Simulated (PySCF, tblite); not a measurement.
# C₄H₁₀AlBF₂O: infrared bands, NMR shifts and electronic excitations in gas and solvents, part 2 of 3

tblite 0.8.0 and PySCF 2.14.0. Atoms count from 0. Earlier steps stand in the parts before.

**4. Geometry optimisation at PBE0-D3(BJ)/def2-SVP**

What the job is given:

```
{"job": {"xc": "PBE0", "basis": "def2-SVP", "d3": "d3bj", "grid": 1, "shake": 0.01, "kind": "geom"}, "charge": 0, "multiplicity": 1}
F     -1.670360     2.057920    -0.921980
B     -0.709040     2.059080    -0.027490
F      0.689710     2.186640    -1.105390
C     -0.375890     0.586020     0.623450
C     -1.448340    -0.506650     0.310780
C     -0.647510    -1.807320     0.390550
C      0.830160    -1.350550     0.410270
O      0.807900     0.030460     0.044340
Al     1.781640     0.864370    -1.230060
H     -0.252920     0.635640     1.722890
H     -2.282140    -0.476590     1.034950
H     -1.834030    -0.344530    -0.676030
H     -0.875790    -2.432700    -0.479560
H     -0.893350    -2.376690     1.299690
H      1.451830    -1.878970    -0.308340
H      1.255120    -1.433040     1.418670
H      1.594760     0.030070    -2.531790
H     -0.602660     3.032570     0.645940
H      3.150210     1.131340    -0.600160
```

What it wrote:

```text
step   0  E = -699.75074167  max force = 0.034692
step   1  E = -699.75967886  max force = 0.017781
step   2  E = -699.75230546  max force = 0.022678
step   3  E = -699.75951764  max force = 0.010312
step   4  E = -699.75824680  max force = 0.020992
step   5  E = -699.76206000  max force = 0.003329
step   6  E = -699.76165702  max force = 0.007207
step   7  E = -699.76236594  max force = 0.003688
step   8  E = -699.76228238  max force = 0.004148
step   9  E = -699.76252603  max force = 0.001411
step  10  E = -699.76261955  max force = 0.000653
step  11  E = -699.76270888  max force = 0.000981
step  12  E = -699.76282595  max force = 0.001796
step  13  E = -699.76301754  max force = 0.002158
step  14  E = -699.76332355  max force = 0.002604
step  15  E = -699.76373195  max force = 0.002758
step  16  E = -699.76391823  max force = 0.005101
step  17  E = -699.76292755  max force = 0.009645
step  18  E = -699.76382539  max force = 0.006114
step  19  E = -699.76442961  max force = 0.002428
step  20  E = -699.76477301  max force = 0.002389
step  21  E = -699.76512975  max force = 0.002390
step  22  E = -699.76563346  max force = 0.001643
step  23  E = -699.76618940  max force = 0.002211
step  24  E = -699.76648344  max force = 0.004906
step  25  E = -699.76665716  max force = 0.003977
step  26  E = -699.76678727  max force = 0.003088
step  27  E = -699.76697649  max force = 0.002661
step  28  E = -699.76710842  max force = 0.002410
step  29  E = -699.76732616  max force = 0.003302
step  30  E = -699.76755587  max force = 0.003671
step  31  E = -699.76777530  max force = 0.003146
step  32  E = -699.76791251  max force = 0.001215
step  33  E = -699.76797582  max force = 0.000984
step  34  E = -699.76802300  max force = 0.000959
step  35  E = -699.76806296  max force = 0.001496
step  36  E = -699.76809115  max force = 0.001254
step  37  E = -699.76810041  max force = 0.000883
step  38  E = -699.76810261  max force = 0.000595
step  39  E = -699.76810294  max force = 0.000551
step  40  E = -699.76810227  max force = 0.000433
optimisation converged
```

Wall time 9.5 min (1 thread of Arm Neoverse V2, shared host); peak memory 0.88 GiB.

Along the way: (not every step is listed) (the energy doesn't fall at every step)

```
step  energy from step 0 (eV)  largest force component (eV/Å)
   0                   0.0000                          1.7839
   1                  -0.2432                          0.9143
   2                  -0.0426                          1.1662
   3                  -0.2388                          0.5303
   4                  -0.2042                          1.0795
   5                  -0.3080                          0.1712
   6                  -0.2970                          0.3706
   7                  -0.3163                          0.1896
   8                  -0.3140                          0.2133
  10                  -0.3232                          0.0336
  12                  -0.3288                          0.0924
  14                  -0.3424                          0.1339
  16                  -0.3586                          0.2623
  18                  -0.3560                          0.3144
  20                  -0.3818                          0.1228
  22                  -0.4052                          0.0845
  24                  -0.4284                          0.2523
  26                  -0.4366                          0.1588
  28                  -0.4454                          0.1239
  30                  -0.4575                          0.1888
  32                  -0.4672                          0.0625
  34                  -0.4702                          0.0493
  35                  -0.4713                          0.0769
  36                  -0.4721                          0.0645
  37                  -0.4724                          0.0454
  38                  -0.4724                          0.0306
  39                  -0.4724                          0.0283
  40                  -0.4724                          0.0223
```

Distances of close pairs at the start and the end, largest changes first:

```
   bond  before (Å)  after (Å)  change (Å)
  B1–F2       1.770      1.623      -0.148
Al8–H17       3.729      3.862      +0.133
 F2–Al8       1.719      1.805      +0.086
 O7–Al8       1.808      1.893      +0.085
  C3–O7       1.430      1.494      +0.064
  F0–B1       1.313      1.370      +0.057
Al8–H18       1.530      1.583      +0.053
  C3–C4       1.563      1.518      -0.045
```

The final coordinates are the input of the step that follows.

```
                         at the end point                value
  point group (found at 0.08 Å tolerance)                   C1
rotational constants (GHz, main isotopes)  1.995, 1.290, 0.924
                        dipole moment (D)                 5.03
```

The optimised geometry no longer has the bonds of the starting formula, so what follows describes that rearranged structure.

**5. NMR shieldings: PBE0/pcSseg-1**

What the job is given:

```
{"job": {"kind": "nmr", "xc": "PBE0", "basis": "pcSseg-1"}, "charge": 0, "multiplicity": 1}
F     -1.265714     1.774144    -1.196208
B     -0.552802     1.967252    -0.042194
F      0.925630     2.347355    -0.592161
C     -0.242007     0.566889     0.713941
C     -1.391223    -0.422819     0.770899
C     -0.711799    -1.783335     0.638202
C      0.366330    -1.512969    -0.391011
O      0.765867    -0.155469    -0.119240
Al     1.971992     0.954828    -1.065366
H      0.236350     0.686282     1.699538
H     -1.968123    -0.320349     1.700313
H     -2.073641    -0.248819    -0.075847
H     -1.392956    -2.583634     0.316183
H     -0.256619    -2.087764     1.594084
H     -0.015118    -1.562355    -1.423448
H      1.251929    -2.157548    -0.297552
H      1.860473     0.557988    -2.593762
H     -0.883087     2.913987     0.644440
H      3.330927     1.065100    -0.260862
```

Method: GIAO PBE0/pcSseg-1 NMR shielding, non-relativistic, gas phase.

What it wrote:

```text
coarse grid: 16512 points
cycle   1  E = -699.9535719234  dE =  9.042e-01  |g| = 7.166e-01  |ddm| = 3.752e+00
cycle   2  E = -699.8927419534  dE =  6.083e-02  |g| = 9.896e-01  |ddm| = 1.205e+00
cycle   3  E = -700.0402819749  dE = -1.475e-01  |g| = 7.269e-02  |ddm| = 7.100e-01
cycle   4  E = -700.0411156220  dE = -8.336e-04  |g| = 3.679e-02  |ddm| = 8.304e-02
cycle   5  E = -700.0413759858  dE = -2.604e-04  |g| = 1.066e-02  |ddm| = 3.185e-02
cycle   6  E = -700.0413934525  dE = -1.747e-05  |g| = 2.854e-03  |ddm| = 7.484e-03
cycle   7  E = -700.0413948862  dE = -1.434e-06  |g| = 6.423e-04  |ddm| = 2.307e-03
final grid: 156072 points
cycle   8  E = -700.1140091731  dE = -5.165e-05  |g| = 1.192e-02  |ddm| = 2.926e-02
cycle   9  E = -700.1139816933  dE =  2.748e-05  |g| = 1.732e-02  |ddm| = 1.810e-02
cycle  10  E = -700.1140364232  dE = -5.473e-05  |g| = 1.394e-03  |ddm| = 1.054e-02
cycle  11  E = -700.1140368298  dE = -4.067e-07  |g| = 3.286e-04  |ddm| = 1.483e-03
cycle  12  E = -700.1140368510  dE = -2.122e-08  |g| = 8.362e-05  |ddm| = 3.085e-04
cycle  13  E = -700.1140368522  dE = -1.215e-09  |g| = 3.518e-05  |ddm| = 8.951e-05
cycle  14  E = -700.1140368524  dE = -1.794e-10  |g| = 7.338e-06  |ddm| = 2.298e-05
converged SCF energy = -700.1140368524

GIAO shielding tensors (ppm)
atom      isotropic    diamagn.    paramagn.     s11        s22        s33       span
  0 F      344.612     471.171    -126.559    245.389    306.058    482.388    236.998
  1 B       89.110     184.730     -95.620     76.516     90.808    100.006     23.490
  2 F      347.265     472.530    -125.264    305.397    354.675    381.725     76.328
  3 C       97.783     252.484    -154.701     50.238     84.815    158.294    108.056
  4 C      156.672     250.445     -93.773    138.095    165.835    166.084     27.989
  5 C      153.225     250.614     -97.388    127.703    163.052    168.921     41.218
  6 C      113.433     244.647    -131.214     73.378    102.060    164.861     91.483
  7 O      280.022     403.524    -123.502    154.103    314.830    371.133    217.030
  8 Al     432.196     793.806    -361.610    361.564    392.262    542.762    181.198
  9 H       27.458      32.496      -5.039     23.071     25.984     33.319     10.248
 10 H       29.340      29.782      -0.441     24.812     26.397     36.813     12.001
 11 H       29.164      31.206      -2.042     23.795     28.649     35.048     11.253
 12 H       29.177      28.899       0.278     24.976     25.795     36.762     11.786
 13 H       29.274      30.273      -0.999     24.600     26.674     36.546     11.946
 14 H       27.501      30.399      -2.898     22.335     26.185     33.984     11.649
 15 H       27.149      28.953      -1.805     22.204     25.991     33.251     11.047
 16 H       27.097      29.130      -2.033     24.076     24.923     32.294      8.218
 17 H       27.324      27.967      -0.643     24.588     26.202     31.181      6.593
 18 H       27.195      29.113      -1.918     24.117     24.435     33.032      8.915
```

Wall time 30 s (1 thread of Arm Neoverse V2, shared host); peak memory 0.99 GiB.

The references, computed at this level on geometries of the same kind, shield at (ppm): ¹H TMS 31.27, ¹³C TMS 184.4, ¹⁹F CFCl3 177.2, ¹⁷O H2O 334.6, ¹¹B BF3·OEt2 100.7, ²⁷Al AlH4- 489.3. Their shielding less the atom's gives the shift. The references are single molecules in the gas phase, so shifts against H2O, NH3, PH3, H3PO4 or CFCl3 are not on the usual liquid scales and can be off by tens of ppm. Shifts against hydride references such as AlH4− lie on their own scale. Each atom is listed at this fixed geometry, with no averaging over motion; a spectrum would average atoms that exchange fast.

```
atoms  σ (ppm)  δ (ppm)
   C3     97.8     86.6
   C6    113.4     71.0
   C5    153.2     31.2
   C4    156.7     27.7
  H16    27.10     4.17
  H15    27.15     4.12
  H18    27.19     4.07
  H17    27.32     3.94
   H9    27.46     3.81
  H14    27.50     3.77
  H11    29.16     2.10
  H12    29.18     2.09
  H13    29.27     1.99
  H10    29.34     1.93
   F0    344.6   -167.4
   F2    347.3   -170.0
   B1     89.1     11.6
   O7    280.0     54.5
  Al8    432.2     57.1
```

The run also stored atomic charges by several schemes (e):

```
atoms  Mulliken    IAO  Hirshfeld  ESP fit
   F0     -0.36  -0.37      -0.18    -0.26
   B1      0.69   0.34       0.12     0.17
   F2     -0.48  -0.39      -0.11    -0.20
   C3     -0.09  -0.07      -0.02    -0.02
   C4     -0.25  -0.26      -0.07    -0.01
   C5     -0.27  -0.26      -0.06    -0.15
   C6      0.12  -0.05       0.03     0.03
   O7     -0.74  -0.38      -0.07    -0.25
  Al8      1.00   0.87       0.46     0.79
```

Mayer bond orders: F0–B1 0.99, B1–F2 0.41, B1–C3 0.82, C3–C4 1.04, C4–C5 1.03, C5–C6 1.04, C6–O7 0.77, O7–Al8 0.37, O7–C3 0.66.

Ring of atoms C3, C4, C5, C6, O7: NICS(0) -9.1, NICS(1) -3.7, NICS(1)zz -5.7 ppm (means of both faces).

**6. TDDFT and polarisability: PBE0/def2-SVPD**

Same as in step 5 but for these lines:

```diff
@@ -1,2 +1,2 @@
-{"job": {"kind": "nmr", "xc": "PBE0", "basis": "pcSseg-1"}, "charge": 0, "multiplicity": 1}
+{"job": {"kind": "uv", "xc": "PBE0", "basis": "def2-SVPD", "ip": true}, "charge": 0, "multiplicity": 1}
 F     -1.265714     1.774144    -1.196208
```

Method: TDDFT PBE0/def2-SVPD, vertical, gas phase, core orbitals frozen in the response.

What it wrote:

```text
coarse grid: 16512 points
cycle   1  E = -699.5944715791  dE =  8.340e-01  |g| = 6.645e-01  |ddm| = 6.533e+00
cycle   2  E = -699.5348923510  dE =  5.958e-02  |g| = 9.218e-01  |ddm| = 1.958e+00
cycle   3  E = -699.6757513194  dE = -1.409e-01  |g| = 7.235e-02  |ddm| = 9.626e-01
cycle   4  E = -699.6766157199  dE = -8.644e-04  |g| = 3.632e-02  |ddm| = 1.709e-01
cycle   5  E = -699.6768885569  dE = -2.728e-04  |g| = 1.003e-02  |ddm| = 6.364e-02
cycle   6  E = -699.6769052794  dE = -1.672e-05  |g| = 2.932e-03  |ddm| = 1.640e-02
cycle   7  E = -699.6769069269  dE = -1.647e-06  |g| = 5.802e-04  |ddm| = 4.462e-03
final grid: 156072 points
cycle   8  E = -699.7782515976  dE = -5.413e-05  |g| = 1.117e-02  |ddm| = 1.662e-01
cycle   9  E = -699.7782256050  dE =  2.599e-05  |g| = 1.630e-02  |ddm| = 3.473e-02
cycle  10  E = -699.7782770092  dE = -5.140e-05  |g| = 1.316e-03  |ddm| = 2.034e-02
cycle  11  E = -699.7782773913  dE = -3.821e-07  |g| = 3.421e-04  |ddm| = 2.344e-03
cycle  12  E = -699.7782774157  dE = -2.441e-08  |g| = 7.940e-05  |ddm| = 7.201e-04
cycle  13  E = -699.7782774168  dE = -1.115e-09  |g| = 3.662e-05  |ddm| = 1.952e-04
cycle  14  E = -699.7782774170  dE = -2.140e-10  |g| = 7.838e-06  |ddm| = 5.387e-05
converged SCF energy = -699.7782774170

Static polarisability (au): isotropic 88.725, principal 80.081 91.390 94.706

Singlet excitations
state   eV       nm        f      main configurations
  1   6.6054    187.7   0.00044   H->L 0.73, H-1->L 0.20
  2   7.0735    175.3   0.00392   H-1->L 0.65, H->L 0.24
  3   7.2683    170.6   0.02156   H->L+1 0.57, H->L+2 0.25
  4   7.4637    166.1   0.03039   H->L+2 0.46, H->L+1 0.31, H->L+5 0.08
  5   7.6092    162.9   0.02058   H-1->L+1 0.55, H-1->L+2 0.26
  6   7.7325    160.3   0.01073   H-1->L+2 0.25, H-1->L+1 0.25, H->L+5 0.12
  7   7.9682    155.6   0.04648   H->L+4 0.54, H-1->L+2 0.12, H->L+3 0.11
  8   8.0241    154.5   0.01452   H->L+5 0.37, H->L+4 0.21, H-1->L+2 0.19
  9   8.0698    153.6   0.03605   H->L+3 0.65
 10   8.1366    152.4   0.00777   H-2->L 0.79, H->L+5 0.11

Triplet excitations (Tamm-Dancoff, eV): 6.1260 6.8054 6.9696 6.9944
Vertical ionisation energy (delta-SCF) = 9.7339 eV
```

Run time: 2.7 min. Hardware: 1 thread of Arm Neoverse V2, shared host; peak memory 1.2 GiB.

The orbitals next to the gap, with their largest atomic shares:

```
orbital     eV                         atoms
 HOMO−3  -9.91  Al8 32 %, H18 20 %, H16 19 %
 HOMO−2  -9.32     O7 26 %, C3 10 %, F0 10 %
 HOMO−1  -8.29  Al8 22 %, H18 19 %, H16 14 %
   HOMO  -7.96    Al8 14 %, B1 13 %, O7 12 %
   LUMO  -0.10     Al8 35 %, O7 9 %, H16 9 %
 LUMO+1   0.32     Al8 26 %, C5 10 %, B1 8 %
 LUMO+2   0.66     Al8 34 %, H18 8 %, O7 8 %
```

With each of the 10 states as a Gaussian band of 0.4 eV half-width at 1/e, the curve within the window shown has maxima at 157 nm (ε 5,100) L/(mol cm). Beyond the last state computed it falls off for lack of states. The curve at chosen wavelengths:

nm, ε (L/mol/cm) and a bar:
```
      147       1524 #########
      149       2518 ###############
      152       4058 ########################
      154       4774 ############################
      156       5090 ##############################
      159       4935 #############################
      161       4610 ###########################
      164       4044 ########################
      166       3650 ######################
      168       3227 ###################
      171       2527 ###############
      173       2043 ############
      175       1582 #########
      178        993 ######
      180        692 ####
      182        464 ###
      185        242 #
      187        152 #
      189         95 #
      192         48 
      194         30 
      197         16 
      199         10 
      201          7 
      204          4 
      206          2
```

Further results of this job:

```
           property  computed
  dipole moment (D)      5.01
polarisability (Å³)     13.15
 HOMO–LUMO gap (eV)      7.86
      −ε(HOMO) (eV)      7.96
```

(Part 2 of 3 ends here.)
